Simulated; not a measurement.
# LuNi2Si2 (I4/mmm): melt, quench and glass, part 4 of 4

Aim: pack the atoms of LuNi2Si2 (I4/mmm) at random at 1.08 times the crystal's volume, melt them at 2040 K, quench, and relax to a glass.

DFT PBE, scalar-relativistic, plane waves, PAW.

### Step 15. The glass on a finer mesh

File input.yaml:

```yaml
crystal:
  lattice:
    - [6.1198300375, 0.0, 0.0]
    - [0.0, 6.1198300375, 0.0]
    - [0.0, 0.0, 6.1198300375]
  atoms:
    - { symbol: Lu, position: [0.7472539628, 0.9599635686, 0.3365390866] }
    - { symbol: Lu, position: [0.9816704483, 0.7131672868, 0.8389534045] }
    - { symbol: Lu, position: [0.4902516079, 0.545978094, 0.0889625705] }
    - { symbol: Ni, position: [0.5988640756, 1.0078631425, 0.8602108976] }
    - { symbol: Ni, position: [0.3002303026, 0.3823830349, 0.5941584309] }
    - { symbol: Ni, position: [0.2982434463, 0.9330876965, 0.168957307] }
    - { symbol: Ni, position: [0.8437549656, 0.4746051241, 0.3510070125] }
    - { symbol: Ni, position: [0.5322835089, 0.6965871624, 0.6090251124] }
    - { symbol: Ni, position: [0.9705172479, 0.1573298585, 0.6639314435] }
    - { symbol: Si, position: [0.3096993606, 0.9829196567, 0.5868510332] }
    - { symbol: Si, position: [0.2514186957, 0.2085575278, 0.9224588474] }
    - { symbol: Si, position: [0.139729105, 0.2500477895, 0.3021289281] }
    - { symbol: Si, position: [0.8448503141, 0.2554368211, 0.004024686] }
    - { symbol: Si, position: [0.1598963996, 0.6710726968, 0.3920247392] }
    - { symbol: Si, position: [0.6650384634, 0.3656550022, 0.6615613006] }
basis:
  ecutwfc: 420
kpoints:
  mp_grid: { grid: [2, 2, 2] }
hamiltonian:
  xc: pbe
scf:
  occupations: { method: gaussian, width: 0.05 }
  n_extra_bands: 105
output:
  forces: true
  stress: true
  eigenvalues: true
  populations: true
  dos: { projected: true, de: 0.05 }
  bader: true
  write_density: true
  write_potential: true
  elf: true
  volumetric_format: npy
```

Run with:

```
$ dft run input.yaml --threads 8 --pin off --max-ram 14336MiB --backend cpu --events-out ev --progress --plain --runs-dir out
```

Standard output:

```text
Warning: RAYON_NUM_THREADS=8 ignored (pool sized by the plan → 8); use --threads N
Lu: projections on atomic orbitals take those of the free atom [Kr 4d10] 4f14 5s2 5p6 5d1 6s2, of charge +0.00 (hamiltonian.pseudopotentials.projection_atoms); the dataset's partial waves leave at most 5.1e-5 of an orbital's norm unspanned inside its sphere
scf.n_extra_bands = 105 over 104 filled bands (N_el = 207.0): the run solves 209 bands
Engine: dft, aarch64-unknown-linux-gnu
Pseudopotentials: kind: paw
Pseudopotential: Lu, paw, valence charge 25, recommended cutoff 420 eV (normal), Lu.paw
Pseudopotential: Ni, paw, valence charge 18, recommended cutoff 420 eV (normal), Ni.paw
Pseudopotential: Si, paw, valence charge 4, recommended cutoff 420 eV (normal), Si.paw
Functional definition: PBE
  parameter kappa = 0.804
  parameter beta = 0.06672455060314922
  exchange = pbe_x(kappa = kappa, mu = beta*pi^2/3)
  correlation = pbe_c(beta = beta)
Crystal: 15 atoms, lattice volume = 229.202 Å³
Basis set: ecut = 420 eV, 4457 PW (Γ), exchange–correlation on 90×90×90 points (8 copies of the dense FFT grid, shifted against one another)
Bands: 209, of which v1, the nominal top of the filled ones, is band 104 counted from 1 (103 counted from 0)
Symmetry: 1 space group operations
Space group: P1 (ITA 1), of the structure as read, at distance tolerance 6.1e-5 Å
k-points: 8
Non-local potential: Lu, projectors of the file, l = 0: 3, l = 1: 2, l = 2: 2, l = 3: 3
Non-local potential: Ni, projectors of the file, l = 0: 3, l = 1: 2, l = 2: 3, l = 3: 1
Non-local potential: Si, projectors of the file, l = 0: 2, l = 1: 2, l = 2: 2
PAW form: soft (Blöchl's): semilocal exchange-correlation on the pseudo side does not see the compensation charge
PAW one-centre angular grid: Lu, 590 points (default); XC on 64 Gauss nodes
PAW one-centre angular grid: Ni, 590 points (default); XC on 64 Gauss nodes
PAW one-centre angular grid: Si, 110 points (default); XC on 64 Gauss nodes
Initial density: superposition of atomic densities (neutral atoms: chi_scale 0, normalization atom), corrected by the library's trained network
Initial wavefunctions: pseudopotential atomic-orbital guess
Functional: x = pbe(κ = 0.804, μ = 0.2195149727645171), c = pbe(β = 0.06672455060314922)
SCF iter   1: F=—  HF=-83057.197202 eV  |F-HF|=—  |Δ(HF+E_count)|=         —  Δρ=9.22e-3  dr2=1.54e-1  ethr=1.77e-3  ⟨swp⟩=7.0  Hψ=9397  notcnv=0  defer=554
preconditioner: auto → Kerker (q_TF=auto, 2.682 Å⁻¹)  [metal: Δε(μ)=0.014 eV  Ē_g=19.718 eV  σ=0.050 eV  W_gap=0.16  n_scr=80 (ndim 8)  ℏωp=30.3 eV  f_vac=0.000  D(μ)=6.57/eV (n_scr^D=32)]
SCF iter   2: F=—  HF=-83057.171943 eV  |F-HF|=—  |Δ(HF+E_count)|=   2.53e-2  Δρ=4.05e-3  dr2=4.43e-2  ethr=7.46e-5  ⟨swp⟩=2.2  Hψ=2714  notcnv=0  defer=754
SCF iter   3: F=—  HF=-83057.166255 eV  |F-HF|=—  |Δ(HF+E_count)|=   5.69e-3  Δρ=1.02e-3  dr2=5.50e-3  ethr=2.14e-5  ⟨swp⟩=2.5  Hψ=1404  notcnv=0  defer=754
SCF iter   4: F=—  HF=-83057.166153 eV  |F-HF|=—  |Δ(HF+E_count)|=   1.01e-4  Δρ=6.06e-4  dr2=7.48e-4  ethr=2.66e-6  ⟨swp⟩=3.0  Hψ=1755  notcnv=0  defer=754
SCF iter   5: F=—  HF=-83057.165519 eV  |F-HF|=—  |Δ(HF+E_count)|=   6.34e-4  Δρ=2.86e-4  dr2=1.96e-4  ethr=3.61e-7  ⟨swp⟩=3.2  Hψ=1858  notcnv=0  defer=754
SCF iter   6: F=—  HF=-83057.165457 eV  |F-HF|=—  |Δ(HF+E_count)|=   6.25e-5  Δρ=8.22e-5  dr2=3.08e-5  ethr=9.45e-8  ⟨swp⟩=2.2  Hψ=2439  notcnv=0  defer=763
SCF iter   7: F=—  HF=-83057.165273 eV  |F-HF|=—  |Δ(HF+E_count)|=   1.83e-4  Δρ=3.53e-5  dr2=4.30e-6  ethr=1.49e-8  ⟨swp⟩=2.0  Hψ=1567  notcnv=0  defer=763
SCF iter   8: F=—  HF=-83057.165275 eV  |F-HF|=—  |Δ(HF+E_count)|=   1.16e-6  Δρ=3.02e-5  dr2=1.79e-6  ethr=2.08e-9  ⟨swp⟩=3.0  Hψ=1924  notcnv=0  defer=763
SCF iter   9: F=—  HF=-83057.165272 eV  |F-HF|=—  |Δ(HF+E_count)|=   2.15e-6  Δρ=8.49e-6  dr2=2.32e-7  ethr=8.66e-10  ⟨swp⟩=3.1  Hψ=1879  notcnv=0  defer=763
SCF iter  10: F=-83057.165272 eV  HF=-83057.165272 eV  |F-HF|=1.94e-8  |Δ(HF+E_count)|=   8.35e-9  Δρ=4.44e-6  dr2=5.10e-8  ethr=4.83e-11  ⟨swp⟩=20.4  Hψ=17978  notcnv=0
SCF 1 converged in 10 iterations: F = -83057.165272 eV  dr2 = 5.10e-8
SCF converged after 10 iterations
Free energy (F): -83057.165272 eV
Harris-Foulkes:  -83057.165272 eV  (|F-HF|=1.94e-8)
Internal energy: -83057.155958 eV  (E = F + TS)
E sigma→0 (E₀):  -83057.160615 eV
Entropy (-TS):   -0.009314 eV (-0.621 meV/atom)
Fermi energy:    14.448566 eV
--- Per-component energies (eV) ---
  E_band       = -1900.893802
  E_kinetic    = 3223.126909
  E_local      = -47697.677173  (includes V_loc(G=0)·N_el)
  E_nonlocal   = 5693.886242
  E_hartree    = 20365.126316
  E_xc         = -1507.199276
  E_vxc        = -1728.621614  (∫ρ·V_xc dr)
  E_paw        = -34983.640510  (= ΣΔE_a)
  E_vpaw       = -2121.863826  (= ΣTr[D̂ρ^β])
  E_aug_tail   = 0.003304  (compensation charges beyond the density's cutoff)
  E_ewald      = -28150.781770
  E_smearing   = -0.009314  (= −TS)
  E_closure    = 0.000000  (closes the sum)
  Σ components = -83057.165272   (vs F -83057.165272, Δ=0.00e0)
--- Forces (eV/Å), atoms counted from 1 ---
  atom   1  Lu     0.19040098    -0.03262884     0.26259941
  atom   2  Lu     0.17386490    -0.23691504     0.20058874
  atom   3  Lu     0.24977392    -0.22829508    -0.35540768
  atom   4  Ni    -0.00325633     0.45390537    -0.01584564
  atom   5  Ni     0.23484980    -0.32418519     0.39904230
  atom   6  Ni     0.11678803     0.01815185     0.31194847
  atom   7  Ni    -0.00854442    -0.11297982    -0.08420380
  atom   8  Ni    -0.04834092     0.18261990    -0.06447055
  atom   9  Ni     0.20144803     0.13553431     0.14177254
  atom  10  Si    -0.27667245     0.66150604    -0.54234001
  atom  11  Si    -0.54318491    -0.20225602    -0.03473161
  atom  12  Si     0.05546573    -0.42723351    -0.37722816
  atom  13  Si     0.04845991     0.22219048     0.30912713
  atom  14  Si    -0.24667886     0.13019218    -0.31123860
  atom  15  Si    -0.14435648    -0.23966332     0.16036884
  max |Σ_I F_I| component: 5.67e-5 eV/Å
--- Stress (GPa, compression-positive) ---
        2.415604       2.169044      -0.366829
        2.169045       2.732741       1.701002
       -0.366829       1.701002      -2.472555
  P = ⅓ Tr σ = 0.8919 GPa (8.919 kbar)
--- Band table (eV; the first three rows and the last of 8) ---
  k-point 0: bands = ["-89.2259", "-89.2123", "-89.0269", "-88.9676", "-88.9638", "-88.7470", "-49.8272", "-49.7884", "-49.6758", "-49.6298", "-49.5749", "-49.5108", "-49.4711", "-49.4646", "-49.4466", "-49.3972", "-49.3895", "-49.3851", "-49.3416", "-49.3330", "-49.2912", "-49.1478", "-49.0812", "-48.9910", "-41.9736", "-41.6141", "-41.4595", "-12.6785", "-12.6556", "-12.6177", "-12.3963", "-12.3734", "-12.2942", "-12.2023", "-12.1915", "-12.1484", "2.2176", "4.7176", "5.2005", "5.5668", "6.9177", "7.1683", "8.1878", "8.8517", "8.9939", "9.2342", "9.2605", "9.2638", "9.2660", "9.2747", "9.2882", "9.3072", "9.4426", "9.5792", "9.5915", "9.5951", "9.6071", "9.6168", "9.6211", "9.6529", "9.7090", "9.7180", "9.7262", "9.7387", "9.7503", "9.7625", "9.7799", "10.1713", "10.2465", "10.2720", "10.6121", "10.7170", "10.8654", "10.9398", "11.2877", "11.3797", "11.4333", "11.5898", "11.6163", "11.6754", "11.7552", "11.8697", "11.9032", "12.0036", "12.1461", "12.2151", "12.2860", "12.3034", "12.3627", "12.4686", "12.5191", "12.6319", "12.6472", "12.6969", "12.8065", "12.9689", "13.0219", "13.1022", "13.1735", "13.2882", "13.3279", "13.5219", "13.8637", "14.0609", "14.4879", "14.8443", "15.4145", "15.9087", "16.0004", "16.8150", "16.9662", "17.1403", "17.3706", "17.5225", "17.8408", "18.1953", "18.2439", "18.3804", "18.4819", "18.8126", "18.9666", "19.0988", "19.3313", "19.5071", "19.7309", "20.1256", "20.3213", "20.4264", "20.4768", "20.8115", "20.9919", "21.1574", "21.3315", "21.5825", "21.8964", "21.9144", "22.7167", "22.9694", "23.1358", "23.4343", "23.7499", "23.9377", "24.3509", "24.7488", "25.0169", "25.1946", "25.3571", "25.6151", "25.6873", "25.8359", "26.1234", "26.3965", "26.5883", "26.7313", "26.9480", "27.3338", "27.4654", "27.6361", "27.8700", "28.2472", "28.5836", "28.7878", "28.8967", "29.3845", "29.8736", "29.9577", "30.0907", "30.7674", "30.8312", "31.1429", "31.5707", "31.8022", "32.0355", "32.1993", "32.3721", "32.6516", "32.7800", "33.1755", "33.4164", "33.6467", "34.0378", "34.1417", "34.2379", "34.5568", "34.6382", "34.8748", "35.0937", "35.2199", "35.5938", "35.7207", "35.8881", "36.2382", "36.7523", "36.8904", "37.0087", "37.3106", "37.5993", "37.6674", "37.8460", "37.9072", "38.0359", "38.3540", "38.4491", "38.8472", "39.0255", "39.1595", "39.4720", "39.5676", "39.8076"]
[... 3 lines left out ...]
--- Löwdin populations: 15 sites ---
  site symbol       q [e]
     0     Lu     24.8919
     1     Lu     24.7700
     2     Lu     24.9652
     3     Ni     17.5396
     4     Ni     17.5309
     5     Ni     17.5683
     6     Ni     17.5444
     7     Ni     17.5657
     8     Ni     17.5224
     9     Si      4.2054
    10     Si      4.2379
    11     Si      4.1524
    12     Si      4.2421
    13     Si      4.3143
    14     Si      4.2961
  spilling = 0.007988 (of n_electrons = 207.000000)
--- Bader charges: 15 sites ---
  site symbol  charge [e]  shift [e]
     0     Lu      1.5113     0.0000
     1     Lu      1.5659     0.0000
     2     Lu      1.4241     0.0000
     3     Ni     -0.5616     0.0050
     4     Ni     -0.6434     0.0037
     5     Ni     -0.8068     0.0054
     6     Ni     -0.7314     0.0051
     7     Ni     -0.6045     0.0041
     8     Ni     -0.6317     0.0059
     9     Si     -0.0104     0.0071
    10     Si     -0.0887     0.0061
    11     Si      0.1238     0.0013
    12     Si     -0.4142     0.0037
    13     Si     -0.2094     0.0045
    14     Si      0.0770     0.0066
  estimated error of the sums over rays = 8.9e-4 e
```

Run time: 31 s. Hardware: 8 threads of Arm Neoverse V1, shared host; peak memory 1.6 GiB.

This gives: volume 15.280 Å³/atom, pressure 0.89 GPa, no gap.

Counts of states by energy window, in eV from the Fermi level:

```csv
from,to,total,Ni 3d,Lu 4f,Si 3p,Lu 5d
-7,-6,1.70,0.18,0.02,0.84,0.09
-6,-5,18.49,0.84,13.89,2.43,0.27
-5,-4,34.95,2.53,27.79,3.05,0.46
-4,-3,13.97,8.50,0.14,3.18,0.89
-3,-2,24.36,19.63,0.07,1.70,1.45
-2,-1,21.10,16.73,0.03,1.70,1.47
-1,0,8.70,4.42,0.01,1.84,1.37
0,1,6.98,2.13,0.01,1.38,2.11
1,2,6.75,1.18,0.00,1.43,2.69
2,3,8.38,0.92,0.00,1.70,3.40
3,4,8.80,0.60,0.00,1.57,4.18
4,5,8.60,0.44,0.00,1.67,3.47
5,6,8.52,0.31,0.00,2.04,2.55
```

The projection uses the shells of the potentials' files: it has no valence p orbitals on Lu, Ni, so such weight is missing from the shares.

Density in a lattice plane of the grid's cell (edges 6.12 and 6.12 Å, at 0.298 of the third edge), which holds Ni and Si.

Ten even steps from '0' (0.07 e/Å³) to '9' (46.81 e/Å³):
```
000000000000000000000000
000000000000000000000000
000000000000000000000000
000000000000000000000000
000000000000000000000000
000000000000000000000000
000000002431000000000000
000000015972000000000000
000000003541000000000000
000000000100000000000000
000000000000000000000000
000000000000000000000000
000000000000000000000000
000000000000000000000000
000000000000000000000011
200000000000000000000376
200000000000000000000387
000000000000000000000122
000000000000000000000000
000000000000000000000000
```
Columns run along the first of these edges and rows up along the second, over one cell in 24 and 20 even steps from the bottom left corner. Atoms in the plane (fractional): Ni at (0.38, 0.59), Ni at (0.93, 0.17), Si at (0.98, 0.59).

ELF in the same plane.

Values, 12 rows by 12 columns:
```
0.50 0.64 0.28 0.33 0.77 0.68 0.29 0.14 0.16 0.26 0.25 0.27
0.43 0.57 0.41 0.53 0.73 0.56 0.39 0.28 0.19 0.16 0.20 0.27
0.57 0.60 0.57 0.49 0.29 0.19 0.23 0.31 0.24 0.25 0.43 0.53
0.30 0.56 0.50 0.20 0.33 0.37 0.20 0.28 0.27 0.37 0.65 0.45
0.39 0.43 0.55 0.22 0.51 0.59 0.24 0.33 0.38 0.45 0.69 0.32
0.32 0.58 0.54 0.24 0.28 0.28 0.22 0.57 0.57 0.53 0.65 0.49
0.61 0.58 0.54 0.53 0.39 0.25 0.45 0.67 0.56 0.55 0.53 0.57
0.25 0.42 0.56 0.60 0.66 0.54 0.52 0.63 0.67 0.67 0.35 0.22
0.27 0.25 0.56 0.59 0.62 0.45 0.27 0.39 0.67 0.53 0.21 0.35
0.42 0.20 0.50 0.64 0.58 0.26 0.10 0.12 0.35 0.32 0.29 0.66
0.26 0.33 0.65 0.72 0.68 0.27 0.12 0.11 0.19 0.34 0.22 0.34
0.31 0.71 0.50 0.52 0.79 0.49 0.13 0.09 0.15 0.40 0.26 0.18
```
Columns run along the first of these edges and rows up along the second, over one cell in 12 and 12 even steps from the bottom left corner. Atoms in the plane (fractional): Ni at (0.38, 0.59), Ni at (0.93, 0.17), Si at (0.98, 0.59).

Both are smooth fields of the valence electrons: close to the nuclei they are not physical.

The highest ELF values outside the cores: 0.82 beside Si, off the lines to its neighbours, 0.9 Å from Si; 0.82 on the Si–Lu line, 0.9 Å from Si; 0.77 on the Si–Si line, 1.0 Å from Si.

### Step 16. Summary of results

This closing draws on all 4 parts.

| quantity | value |
| --- | --- |
| liquid: length | 240 steps of 3 fs |
| liquid: temperature, first and last step | 1904 and 2241 K |
| liquid: temperature, second half | mean 1981 K, from 1303 to 2985 K |
| liquid: potential energy, second half | +124 meV/atom from this run's first step |
| quench: length | 240 steps of 3 fs |
| quench: temperature, first and last step | 1904 and 437 K |
| quench: temperature, second half | mean 862 K, from 350 to 1584 K |
| quench: potential energy, second half | -159 meV/atom from this run's first step |
| glass over crystal | +375 meV/atom |
| volume of glass over crystal | 1.048 |
| gap on the mesh, glass and crystal | none (metal), none (metal) |

Liquid: Against a set 2040 K the second half averages 1981 K with a spread of 329 K (in equilibrium 15 atoms would scatter by about 430 K, over a far longer run). Bonds change: the first event comes at 183.0 fs (Si12–Si14 forms). No element travels much more than 1 Å, so the liquid hasn't yet diffused. Quench: Under a schedule from 2040 to 300 K over 720 fs, the atoms average 530 K over the last tenth of the run. Such a rate, of order 10^15 K/s, is far beyond any furnace or quench, and the atoms lag the set-point. The bonding pattern changes, first at 621.0 fs: Si11–Si12 forms. The glass lies 375 meV/atom above the crystal at +4.8 % in volume. It was relaxed at the zone centre and read on a 2×2×2 mesh, where it is no exact minimum (largest force component 0.66 eV/Å), and it is one small sample. The runs last under a picosecond at the zone centre alone, so the structures keep a memory of the random packing. Spin–orbit coupling is left out.

No run allows spin polarisation, though the cell holds Ni.
